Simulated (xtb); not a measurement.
**C4H15N2SbSi (SMILES C[N](C)[Sb]([SiH3])[N](C)C): GFN2-xTB**

Wanted: a structure relaxation of C4H15N2SbSi. 

The calculation is run with xtb 6.7.1.

1 further run of the same task is left out (set aside as unsound or not needed).

## 1. The molecule

The species is C4H15N2SbSi (23 atoms), meant as a singlet with charge 0. As SMILES, `C[N](C)[Sb]([SiH3])[N](C)C`. All atoms were displaced at random from a relaxed shape. The run starts from this shape.

Some bond lengths: C1–N2 1.373 Å, N2–C3 1.451 Å, N2–Sb4 1.961 Å, Sb4–Si5 2.541 Å, Sb4–N6 2.037 Å, N6–C7 1.371 Å, N6–C8 1.433 Å, C1–H9 1.054 Å, C1–H10 1.072 Å, C1–H11 1.196 Å, C3–H12 1.231 Å, C3–H13 1.091 Å, C3–H14 1.069 Å, Si5–H15 1.504 Å, Si5–H16 1.582 Å, Si5–H17 1.507 Å. Some angles: C1–N2–C3 112.6°, C1–N2–Sb4 120.8°, C3–N2–Sb4 109.2°, N2–Sb4–Si5 94.8°, N2–Sb4–N6 93.7°, Si5–Sb4–N6 100.5°, Sb4–N6–C7 116.9°, Sb4–N6–C8 120.8°, C7–N6–C8 111.9°, N2–C1–H9 117.7°.

## 2. A structure relaxation at GFN2-xTB

xtb.inp reads:

```
$opt
   engine=rf
$end
```

struc.xyz reads:

```xyz
23

C      2.442840     1.089390    -0.062700
N      1.494830     0.113330     0.123570
C      2.068630    -1.145670     0.560020
Sb     0.132270    -0.237820    -1.242480
Si    -0.725140     2.153730    -1.304840
N     -1.172880    -1.067300     0.082850
C     -1.522410    -0.307080     1.168420
C     -2.260980    -1.881920    -0.370960
H      3.010200     1.387420     0.773840
H      2.006300     1.984550    -0.458940
H      3.237500     0.719540    -0.877020
H      2.582370    -0.912570     1.654220
H      1.318690    -1.854140     0.915700
H      2.936920    -1.561500     0.095540
H     -2.180810     2.235770    -1.675320
H     -0.520180     2.787430     0.129940
H     -0.020900     3.004730    -2.330280
H     -2.417510     0.395550     1.014360
H     -0.688620     0.228740     1.538620
H     -1.888100    -0.948810     1.992500
H     -2.573320    -2.537240     0.187870
H     -2.040120    -2.458780    -1.296460
H     -3.178580    -1.270420    -0.791600
```

Started as:

```console
$ xtb struc.xyz --input xtb.inp --gfn 2 --opt normal > out.txt
```

The program printed:

```text
* xtb version 6.7.1
   ID    Z sym.   atoms
    1    6 C      1, 3, 7, 8
    2    7 N      2, 6
    3   51 Sb     4
    4   14 Si     5
    5    1 H      9-23

           -------------------------------------------------
          |                Calculation Setup                |
           -------------------------------------------------

          program call               : xtb struc.xyz --input xtb.inp --gfn 2 --opt normal
          coordinate file            : struc.xyz
          omp threads                :                     1

molecular fragmentation (1/2 indicates fragments):
11111111111112111111111
# atoms in fragment 1/2:    22     1
 fragment masses (1/2) :      240.01        1.01
CMA distance (Bohr)    :   6.405
constraining FC (au)   :  0.0500

           -------------------------------------------------
          |                 G F N 2 - x T B                 |
           -------------------------------------------------

      * Hamiltonian:
        H0-scaling (s, p, d)           1.850000    2.230000    2.230000
        zeta-weighting                 0.500000
      * Dispersion:
        s8                             2.700000
        a1                             0.520000
        a2                             5.000000
        s9                             5.000000
      * Repulsion:
        kExp                           1.500000    1.000000
        rExp                           1.000000
      * Coulomb:
        alpha                          2.000000
        third order                    shell-resolved
        anisotropic                    true
        a3                             3.000000
        a5                             4.000000
        cn-shift                       1.200000
        cn-exp                         4.000000
        max-rad                        5.000000

          ...................................................
          :                      SETUP                      :
          :.................................................:
          :  # basis functions                  59          :
          :  # atomic orbitals                  57          :
          :  # shells                           33          :
          :  # electrons                        50          :
          :  max. iterations                   250          :
          :  Hamiltonian                  GFN2-xTB          :
          :  restarted?                      false          :
          :  GBSA solvation                  false          :
          :  PC potential                    false          :
          :  electronic temp.          300.0000000     K    :
          :  accuracy                    1.0000000          :
          :  -> integral cutoff          0.2500000E+02      :
          :  -> integral neglect         0.1000000E-07      :
          :  -> SCF convergence          0.1000000E-05 Eh   :
          :  -> wf. convergence          0.1000000E-03 e    :
          :  Broyden damping             0.4000000          :
          :  net charge                          0          :
          :  unpaired electrons                  0          :
          ...................................................

 iter      E             dE          RMSdq      gap      omega  full diag
   1    -25.9966835 -0.259967E+02  0.797E+00    3.29       0.0  T
   2    -26.0963829 -0.996994E-01  0.520E+00    2.61       1.0  T
   3    -26.2074309 -0.111048E+00  0.523E+00    3.34       1.0  T
[... 10 lines of this table left out ...]
  14    -26.2496566 -0.565162E-09  0.288E-04    3.25      72.4  T

   *** convergence criteria satisfied after 14 iterations ***

         #    Occupation            Energy/Eh            Energy/eV
      -------------------------------------------------------------
         1        2.0000           -0.8036734             -21.8691
       ...           ...                  ...                  ...
        19        2.0000           -0.4346056             -11.8262
        20        2.0000           -0.4308827             -11.7249
        21        2.0000           -0.4193445             -11.4109
[... 8 lines of this table left out ...]
        30                         -0.1433739              -3.9014
       ...                                ...                  ...
        57                          0.9870661              26.8594
      -------------------------------------------------------------
                  HL-Gap            0.1195414 Eh            3.2529 eV
             Fermi-level           -0.2734334 Eh           -7.4405 eV

 SCC (total)                   0 d,  0 h,  0 min,  0.014 sec
 SCC setup                      ...        0 min,  0.000 sec (  0.733%)
 Dispersion                     ...        0 min,  0.000 sec (  0.730%)
 classical contributions        ...        0 min,  0.000 sec (  0.275%)
 integral evaluation            ...        0 min,  0.002 sec ( 13.463%)
 iterations                     ...        0 min,  0.007 sec ( 52.944%)
 molecular gradient             ...        0 min,  0.004 sec ( 31.180%)
 printout                       ...        0 min,  0.000 sec (  0.586%)

[... 3 lines left out ...]
         :: total energy             -25.932224824700 Eh    ::
[... 39 lines left out ...]
          :   energy convergence         0.5000000E-05 Eh   :
          :   grad. convergence          0.1000000E-02 Eh/α :
[... 26 lines left out ...]
 * total energy  :   -25.9322248 Eh     change       -0.1593747E-10 Eh
[... 16 lines left out ...]
 * total energy  :   -25.9933847 Eh     change       -0.6115992E-01 Eh
[... 16 lines left out ...]
 * total energy  :   -26.0043476 Eh     change       -0.1096286E-01 Eh
[... 16 lines left out ...]
 * total energy  :   -26.0046684 Eh     change       -0.3207815E-03 Eh
[... 16 lines left out ...]
 * total energy  :   -26.0061929 Eh     change       -0.1524522E-02 Eh
[... 16 lines left out ...]
 * total energy  :   -26.0063974 Eh     change       -0.2044747E-03 Eh
[... 16 lines left out ...]
 * total energy  :   -26.0065202 Eh     change       -0.1228056E-03 Eh
[... 16 lines left out ...]
 * total energy  :   -26.0066438 Eh     change       -0.1235981E-03 Eh
[... 16 lines left out ...]
 * total energy  :   -26.0067425 Eh     change       -0.9867813E-04 Eh
[... 16 lines left out ...]
 * total energy  :   -26.0068408 Eh     change       -0.9829229E-04 Eh
[... 16 lines left out ...]
 * total energy  :   -26.0069345 Eh     change       -0.9375968E-04 Eh
[... 16 lines left out ...]
 * total energy  :   -26.0070033 Eh     change       -0.6874145E-04 Eh
[... 16 lines left out ...]
 * total energy  :   -26.0070450 Eh     change       -0.4175808E-04 Eh
[... 16 lines left out ...]
 * total energy  :   -26.0070740 Eh     change       -0.2895821E-04 Eh
[... 16 lines left out ...]
 * total energy  :   -26.0070876 Eh     change       -0.1362066E-04 Eh
[... 16 lines left out ...]
 * total energy  :   -26.0071028 Eh     change       -0.1519752E-04 Eh
[... 18 lines left out ...]
 * total energy  :   -26.0071087 Eh     change       -0.5932247E-05 Eh
[... 18 lines left out ...]
 * total energy  :   -26.0071125 Eh     change       -0.3805861E-05 Eh
[... 4 lines left out ...]
   *** GEOMETRY OPTIMIZATION CONVERGED AFTER 18 ITERATIONS ***
[... 2 lines left out ...]
 total energy gain   :        -0.0748877 Eh      -46.9927 kcal/mol
[... 15 lines left out ...]
 final structure:
[... 42 lines left out ...]
          |                Final Singlepoint                |
[... 18 lines left out ...]
          :  -> SCF convergence          0.1000000E-05 Eh   :
          :  -> wf. convergence          0.1000000E-03 e    :
[... 10 lines left out ...]
   *** convergence criteria satisfied after 3 iterations ***
[... 28 lines left out ...]
         :: total energy             -26.007112526235 Eh    ::
[... 13 lines left out ...]
           -------------------------------------------------
          |                Property Printout                |
           -------------------------------------------------

    * Orbital Energies and Occupations

         #    Occupation            Energy/Eh            Energy/eV
      -------------------------------------------------------------
         1        2.0000           -0.7993104             -21.7503
       ...           ...                  ...                  ...
        13        2.0000           -0.4919469             -13.3866
        14        2.0000           -0.4910625             -13.3625
        15        2.0000           -0.4645675             -12.6415
[... 20 lines of this table left out ...]
        36                          0.0982729               2.6741
       ...                                ...                  ...
        57                          0.9479480              25.7950
      -------------------------------------------------------------
                  HL-Gap            0.1206953 Eh            3.2843 eV
             Fermi-level           -0.2749215 Eh           -7.4810 eV

     #   Z          covCN         q      C6AA      α(0)
     1   6 C        3.820    -0.005    20.658     6.468
     2   7 N        2.646    -0.304    27.837     7.836
     3   6 C        3.823    -0.008    20.703     6.475
[... 19 lines of this table left out ...]
    23   1 H        0.923    -0.009     3.226     2.809

 Mol. C6AA /au·bohr⁶  :       7043.816454
 Mol. C8AA /au·bohr⁸  :     268850.627488
 Mol. α(0) /au        :        138.796152

Wiberg/Mayer (AO) data.
largest (>0.10) Wiberg bond orders for each atom

 ---------------------------------------------------------------------------
     #   Z sym  total        # sym  WBO       # sym  WBO       # sym  WBO
 ---------------------------------------------------------------------------
     1   6 C    3.992 --     2 N    1.043    10 H    0.984    11 H    0.982
                             9 H    0.976
     2   7 N    3.166 --     1 C    1.043     3 C    1.038     4 Sb   0.992
     3   6 C    3.988 --     2 N    1.038    13 H    0.983    14 H    0.980
                            12 H    0.976
     4  51 Sb   3.062 --     2 N    0.992     6 N    0.991     5 Si   0.891
     5  14 Si   3.581 --     4 Sb   0.891    17 H    0.877    15 H    0.876
                            16 H    0.867
     6   7 N    3.170 --     8 C    1.042     7 C    1.036     4 Sb   0.991
     7   6 C    3.988 --     6 N    1.036    19 H    0.978    20 H    0.974
                            18 H    0.973
     8   6 C    3.991 --     6 N    1.042    22 H    0.989    23 H    0.981
                            21 H    0.977
     9   1 H    0.999 --     1 C    0.976
    10   1 H    1.000 --     1 C    0.984
    11   1 H    1.000 --     1 C    0.982
[... 11 lines of this table left out ...]
    23   1 H    1.000 --     8 C    0.981
 ---------------------------------------------------------------------------

Topologies differ in total number of bonds
Writing topology from bond orders to xtbtopo.mol

molecular dipole:
                 x           y           z       tot (Debye)
 q only:       -0.190       0.639      -0.710
   full:        0.132      -0.041      -0.465       1.232
molecular quadrupole (traceless):
                xx          xy          yy          xz          yz          zz
 q only:       -3.993      -1.382       0.587      -0.022      -0.461       3.406
  q+dip:        0.879       0.337      -3.780      -1.550       2.259       2.901
   full:        3.515       1.794      -5.390      -0.941       0.724       1.875

           -------------------------------------------------
          |                Geometry Summary                 |
           -------------------------------------------------

      molecular mass/u    :      241.0207436
   center of mass at/Å    :        0.0311803      -0.0731738      -0.7278663
  moments of inertia/u·Å² :        0.4269346E+03   0.5274539E+03   0.6604324E+03
rotational constants/cm⁻¹ :        0.3948528E-01   0.3196039E-01   0.2552514E-01

 * 22 selected distances

     #   Z          #   Z                                           value/Å
     1   6 C        2   7 N                                       1.4415454
     2   7 N        3   6 C                                       1.4446546
     2   7 N        4  51 Sb                                      2.0822670
     4  51 Sb       5  14 Si                                      2.5882685 (max)
     4  51 Sb       6   7 N                                       2.0664970
     6   7 N        7   6 C                                       1.4416087
     6   7 N        8   6 C                                       1.4406037
     1   6 C        9   1 H                                       1.0935821
     1   6 C       10   1 H                                       1.0905575
     1   6 C       11   1 H                                       1.0995680
     3   6 C       12   1 H                                       1.0936331
     3   6 C       13   1 H                                       1.0880945 (min)
     3   6 C       14   1 H                                       1.0990241
     5  14 Si      15   1 H                                       1.4700550
     5  14 Si      16   1 H                                       1.4660944
     5  14 Si      17   1 H                                       1.4701642
     7   6 C       18   1 H                                       1.1007842
     7   6 C       19   1 H                                       1.0882087
     7   6 C       20   1 H                                       1.0939767
     8   6 C       21   1 H                                       1.0927979
     8   6 C       22   1 H                                       1.0894183
     8   6 C       23   1 H                                       1.1004534

 * 5 distinct bonds (by element types)

   Z      Z             #   av. dist./Å        max./Å        min./Å
   1 H    6 C          12     1.0941749     1.1007842     1.0880945
   6 C    7 N           4     1.4421031     1.4446546     1.4406037
   1 H   14 Si          3     1.4687712     1.4701642     1.4660944
   7 N   51 Sb          2     2.0743820     2.0822670     2.0664970
  14 Si  51 Sb          1     2.5882685     2.5882685     2.5882685

optimized geometry written to: xtbopt.xyz

           -------------------------------------------------
          | TOTAL ENERGY              -26.007112526235 Eh   |
          | GRADIENT NORM               0.000737782440 Eh/α |
          | HOMO-LUMO GAP               3.284286734554 eV   |
           -------------------------------------------------

------------------------------------------------------------------------
------------------------------------------------------------------------
 total:
 * wall-time:     0 d,  0 h,  0 min,  0.240 sec
 *  cpu-time:     0 d,  0 h,  0 min,  0.240 sec
 * ratio c/w:     1.000 speedup
 SCF:
 * wall-time:     0 d,  0 h,  0 min,  0.014 sec
 *  cpu-time:     0 d,  0 h,  0 min,  0.014 sec
 * ratio c/w:     0.999 speedup
 ANC optimizer:
 * wall-time:     0 d,  0 h,  0 min,  0.218 sec
 *  cpu-time:     0 d,  0 h,  0 min,  0.218 sec
 * ratio c/w:     1.000 speedup
```

Standard error:

```text
normal termination of xtb
```

It also wrote xtbopt.xyz:

```text
23
 energy: -26.007112526235 gnorm: 0.000737782440 xtb: 6.7.1
C            2.57750376921983        0.99109827241773       -0.28381058027351
N            1.50242356198199        0.14292885726769        0.16659363830793
C            2.02614845442764       -1.02971082852420        0.82814849186306
Sb           0.12421077024314       -0.31033365515445       -1.32703206511976
Si          -0.78533471854125        2.10715266621947       -1.16084133301281
N           -1.13535140519758       -1.17548331700028        0.06416457896199
C           -1.47709207552998       -0.34692859011578        1.19329943002566
C           -2.31144505356116       -1.76972239557736       -0.51809170335247
H            3.14134853439618        1.34382327740063        0.58428258054471
H            2.16906852339642        1.85707947548095       -0.80589553469169
H            3.28308458507461        0.47878813271174       -0.95369377176552
H            2.51351786537915       -0.72828421087321        1.75962377052589
H            1.20000887053287       -1.69702706263317        1.06507019002849
H            2.76638191894760       -1.56972098055636        0.22127361134666
H           -2.24252422956716        2.12062245405429       -1.35443527173354
H           -0.50873391100921        2.80043606246696        0.10101549755132
H           -0.24136192883143        2.93869897934233       -2.24435728458430
H           -2.22788615564308        0.41927514281266        0.94638695877437
H           -0.57456798494117        0.13802646278929        1.55999670618842
H           -1.88600966942638       -0.97583274519130        1.98957252179307
H           -2.79345327584344       -2.41521068463984        0.22029836124080
H           -2.02667762081286       -2.37686738338798       -1.37664546148605
H           -3.05225882469559       -1.02587792931014       -0.84807333113152
```

It took 0.26 s on 1 thread of AMD EPYC 9R45 (Zen 5), shared host.

Steps, from the record of the run:

```
step  energy from the first frame kept (eV)
   0                                 0.0000
   1                                -1.6642
   2                                -1.9626
   3                                -1.9713
   4                                -2.0128
   5                                -2.0183
   6                                -2.0217
   7                                -2.0250
   8                                -2.0277
   9                                -2.0304
  10                                -2.0330
  11                                -2.0348
  12                                -2.0360
  13                                -2.0367
  14                                -2.0371
  15                                -2.0375
  16                                -2.0377
  17                                -2.0378
```

After the run. Some bond lengths: C1–N2 1.442 Å, N2–C3 1.445 Å, N2–Sb4 2.082 Å, Sb4–Si5 2.588 Å, Sb4–N6 2.066 Å, N6–C7 1.442 Å, N6–C8 1.441 Å, C1–H9 1.094 Å, C1–H10 1.091 Å, C1–H11 1.100 Å, C3–H12 1.094 Å, C3–H13 1.088 Å, C3–H14 1.099 Å, Si5–H15 1.470 Å, Si5–H16 1.466 Å, Si5–H17 1.470 Å. Some angles: C1–N2–C3 110.5°, C1–N2–Sb4 113.4°, C3–N2–Sb4 113.1°, N2–Sb4–Si5 89.0°, N2–Sb4–N6 90.7°, Si5–Sb4–N6 97.7°, Sb4–N6–C7 115.5°, Sb4–N6–C8 113.5°, C7–N6–C8 111.1°, N2–C1–H9 109.0°.

## 3. Results

Level: GFN2-xTB.

```
                      quantity          value
       total energy at the end   -26.00711 Eh
                 dipole moment         1.23 D
                   HOMO energy       -9.12 eV
                   LUMO energy       -5.84 eV
                 HOMO–LUMO gap        3.28 eV
             dispersion energy  -55.15 kJ/mol
mean polarisability (D4 model)    138.8 bohr³
```

In words: At the final geometry: Some bond lengths: C1–N2 1.442 Å, N2–C3 1.445 Å, N2–Sb4 2.082 Å, Sb4–Si5 2.588 Å, Sb4–N6 2.066 Å, N6–C7 1.442 Å, N6–C8 1.441 Å, C1–H9 1.094 Å, C1–H10 1.091 Å, C1–H11 1.100 Å, C3–H12 1.094 Å, C3–H13 1.088 Å, C3–H14 1.099 Å, Si5–H15 1.470 Å, Si5–H16 1.466 Å, Si5–H17 1.470 Å. Some angles: C1–N2–C3 110.5°, C1–N2–Sb4 113.4°, C3–N2–Sb4 113.1°, N2–Sb4–Si5 89.0°, N2–Sb4–N6 90.7°, Si5–Sb4–N6 97.7°, Sb4–N6–C7 115.5°, Sb4–N6–C8 113.5°, C7–N6–C8 111.1°, N2–C1–H9 109.0°. The optimisation took 18 steps and changed the energy by -2.038 eV. Mulliken charges run from -0.30 on N2 to +0.40 on Si5.
